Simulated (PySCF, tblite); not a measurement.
**C7H10BBr: geometry, infrared bands and NMR shifts**

Aim: predict the infrared bands and NMR shifts of C7H10BBr (`CC#C[C@@H]1BCC[C@@H]1Br`).

Programs: tblite 0.8.0 and PySCF 2.14.0, with density-fitted response routines of our own. Each step states its level of theory. These are calculated values for one molecule in the gas phase, unless marked as measured. Atoms are numbered from 0 throughout.

### 1 The molecule as given

19 atoms, charge 0, multiplicity 1; geometry from: force field or distance geometry start.

Bonds of the start (Å): C0–C1 1.49, C1–C2 1.19, C2–C3 1.50, C3–B4 1.59, B4–C5 1.59, C5–C6 1.51, C6–C7 1.50, C7–Br8 1.94, C7–C3 1.51, C0–H9 1.13, C0–H10 1.08, C0–H11 1.11, C3–H12 1.08, B4–H13 1.18, C5–H14 1.11, C5–H15 1.10, C6–H16 1.12, C6–H17 1.11, C7–H18 1.11.

### 2 Relaxing the molecule with GFN2-xTB

Job settings and geometry (Å):

```
{"job": {"kind": "relax", "xc": "GFN2-xTB", "basis": "xTB"}, "charge": 0, "multiplicity": 1}
C      3.831800     0.324000     0.437800
C      2.401500     0.233000     0.047400
C      1.257800     0.141300    -0.266900
C     -0.182600     0.051300    -0.657200
B     -1.017700     1.243500    -0.027300
C     -2.489900     0.658100     0.096100
C     -2.308100    -0.827600    -0.078000
C     -0.838300    -1.123500     0.031900
Br    -0.305900    -1.042700     1.896000
H      4.041100    -0.333600     1.326900
H      4.444500    -0.012300    -0.387600
H      4.034700     1.351900     0.790100
H     -0.205400     0.003400    -1.739000
H     -0.550700     1.987300     0.759800
H     -2.972300     0.944300     1.056300
H     -3.056000     1.044100    -0.770300
H     -2.840700    -1.382400     0.741300
H     -2.692700    -1.153400    -1.064900
H     -0.560800    -2.097200    -0.412400
```

On the command line:

```bash
> OMP_NUM_THREADS=1 python probes_run.py task.json out
```

The driver reads the jobs from task.json and runs them one after another.

**Question.** This job is followed by: GFN2-xTB harmonic vibrations, gas phase; GIAO PBE0/pcSseg-1 NMR shielding, non-relativistic, gas phase. What will the session give for the following? strongest single infrared mode (GFN2-xTB); zero-point energy (GFN2-xTB); ¹³C shifts against TMS (PBE0/pcSseg-1); ¹H shifts against TMS (PBE0/pcSseg-1, means over atoms taken as alike); ¹¹B shifts against BF3·OEt2 (PBE0/pcSseg-1); ⁷⁹Br shifts against HBr (PBE0/pcSseg-1).

The runs gave:

| quantity | value |
| --- | --- |
| strongest single infrared mode (GFN2-xTB) | 801 cm⁻¹, 109 km/mol |
| zero-point energy (GFN2-xTB) | 92.7 kcal/mol |
| ¹³C shifts against TMS (PBE0/pcSseg-1) | 87.5, 84.7, 77.4, 47.9, 40.8, 31.2, 5.0 ppm |
| ¹H shifts against TMS (PBE0/pcSseg-1, means over atoms taken as alike) | 7.96, 5.01, 2.61, 2.49, 2.12, 2.07, 2.00, 1.86 ppm |
| ¹¹B shifts against BF3·OEt2 (PBE0/pcSseg-1) | 92.8 ppm |
| ⁷⁹Br shifts against HBr (PBE0/pcSseg-1) | 462 ppm |

**Reading.** The optimisation took 88 steps and gained 0.639 eV; among the close pairs (by a distance rule), C2–C3 changed most, from 1.495 to 1.448 Å. No mode is imaginary among the 51: a minimum at this level. The strongest single mode, at 801 cm⁻¹, has its largest shares on B4, C3 and H13 (the list is cut at 3 atoms). GFN2-xTB is a fitted tight-binding method: band positions and strengths are rough. Its intensities can rank the bands wrongly. C7 stands next to heavy halogen, whose spin-orbit shielding this run leaves out, so the computed shift lies too far downfield, most of all for carbon beside Br or I. At PBE0/pcSseg-1: The largest span, 1352 ppm, is at Br8, where the paramagnetic term is -965 ppm. Spin-orbit coupling is left out, which matters for shieldings and couplings at and beside the heavy atoms.

Wall time with 19 atoms in the input: PBE0/pcSseg-1 NMR shielding in PySCF, 64 s, on one thread of Intel Xeon Platinum 8488C. Time covers all that its run computed. The hosts were shared with other jobs.
